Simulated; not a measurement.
**K2Cl3: one candidate structure**

Aim: relax K2Cl3 from this start, corundum type (R-3c, No. 167), and see where it ends.

Computed with an electronic-structure code (DFT PBE, scalar-relativistic, plane waves, PAW, unless a step's input says otherwise).

**1. The system as given**

Symmetry: R-3c, No. 167, trigonal system. Conventional cell: a = 7.306 Å, b = 7.306 Å, c = 19.948 Å, α = 90.00°, β = 90.00°, γ = 120.00°. Around K (site symmetry 3) lie 6 Cl at 2.85 to 3.03 Å. Cl (site symmetry 2) has 4 K at 2.85 to 3.03 Å as nearest neighbours.

Coordinates:

```
CELL_PARAMETERS angstrom
3.65324 2.10920 6.64945
-3.65324 2.10920 6.64945
0.00000 -4.21840 6.64945
ATOMIC_POSITIONS crystal
K 0.85218 0.85218 0.85218
K 0.64782 0.64782 0.64782
K 0.14782 0.14782 0.14782
K 0.35218 0.35218 0.35218
Cl 0.05625 0.44375 0.75000
Cl 0.75000 0.05625 0.44375
Cl 0.44375 0.75000 0.05625
Cl 0.94375 0.55625 0.25000
Cl 0.25000 0.94375 0.55625
Cl 0.55625 0.25000 0.94375
```

**2. A first look at the start**

Input file input.yaml:

```yaml
crystal:
  lattice:
    - [3.6532424249, 2.1092004974, 6.649449823]
    - [-3.6532424249, 2.1092004974, 6.649449823]
    - [0.0, -4.218400995, 6.649449823]
  atoms:
    - { symbol: K, position: [0.85218, 0.85218, 0.85218] }
    - { symbol: K, position: [0.64782, 0.64782, 0.64782] }
    - { symbol: K, position: [0.14782, 0.14782, 0.14782] }
    - { symbol: K, position: [0.35218, 0.35218, 0.35218] }
    - { symbol: Cl, position: [0.05625, 0.44375, 0.75] }
    - { symbol: Cl, position: [0.75, 0.05625, 0.44375] }
    - { symbol: Cl, position: [0.44375, 0.75, 0.05625] }
    - { symbol: Cl, position: [0.94375, 0.55625, 0.25] }
    - { symbol: Cl, position: [0.25, 0.94375, 0.55625] }
    - { symbol: Cl, position: [0.55625, 0.25, 0.94375] }
basis:
  ecutwfc: 420
kpoints:
  mp_grid: { grid: [3, 3, 3] }
hamiltonian:
  xc: pbe
scf:
  occupations: { method: gaussian, width: 0.1 }
  lower_state_search: "off"
output:
  forces: true
  stress: true
  eigenvalues: true
```

Started as:

```bash
$ dft run input.yaml --threads 1 --pin off --max-ram 2560MiB --backend cpu --events-out ev --progress --plain --runs-dir out
```

The log of the run, cut to the lines that bear on the results:

```text
[...]
SCF converged after 8 iterations
Free energy (F): -12640.577098 eV
[...]
E sigma→0 (E₀):  -12640.508629 eV
Entropy (-TS):   -0.136939 eV (-13.694 meV/atom)
Fermi energy:    0.194443 eV
[...]
--- Forces (eV/Å), atoms counted from 1 ---
  atom   1  K      0.00000000     0.00000000    -0.23079330
  atom   2  K      0.00000000    -0.00000000     0.23079330
  atom   3  K     -0.00000000    -0.00000000     0.23079330
  atom   4  K     -0.00000000     0.00000000    -0.23079330
  atom   5  Cl    -0.25997308    -0.00000000    -0.00000000
  atom   6  Cl     0.12998654    -0.22514329    -0.00000000
  atom   7  Cl     0.12998654     0.22514329     0.00000000
  atom   8  Cl     0.25997308    -0.00000000    -0.00000000
[...]
--- Stress (GPa, compression-positive) ---
        4.721670       0.000000       0.000000
        0.000000       4.721670       0.000000
        0.000000       0.000000       3.499335
  P = ⅓ Tr σ = 4.3142 GPa (43.142 kbar)
--- Band table (eV; the first three rows and the last of 6) ---
[...]
```

Wall time 8.2 s (1 thread of Arm Neoverse V1, shared host); peak memory 0.5 GiB.

Read-out: pressure 4.3 GPa, largest force 0.26 eV/Å, gap on this mesh none (metal). With stress or forces this large, a rough relaxation on a coarse mesh goes ahead of the careful one.

(Continued in part 2 of 3.)
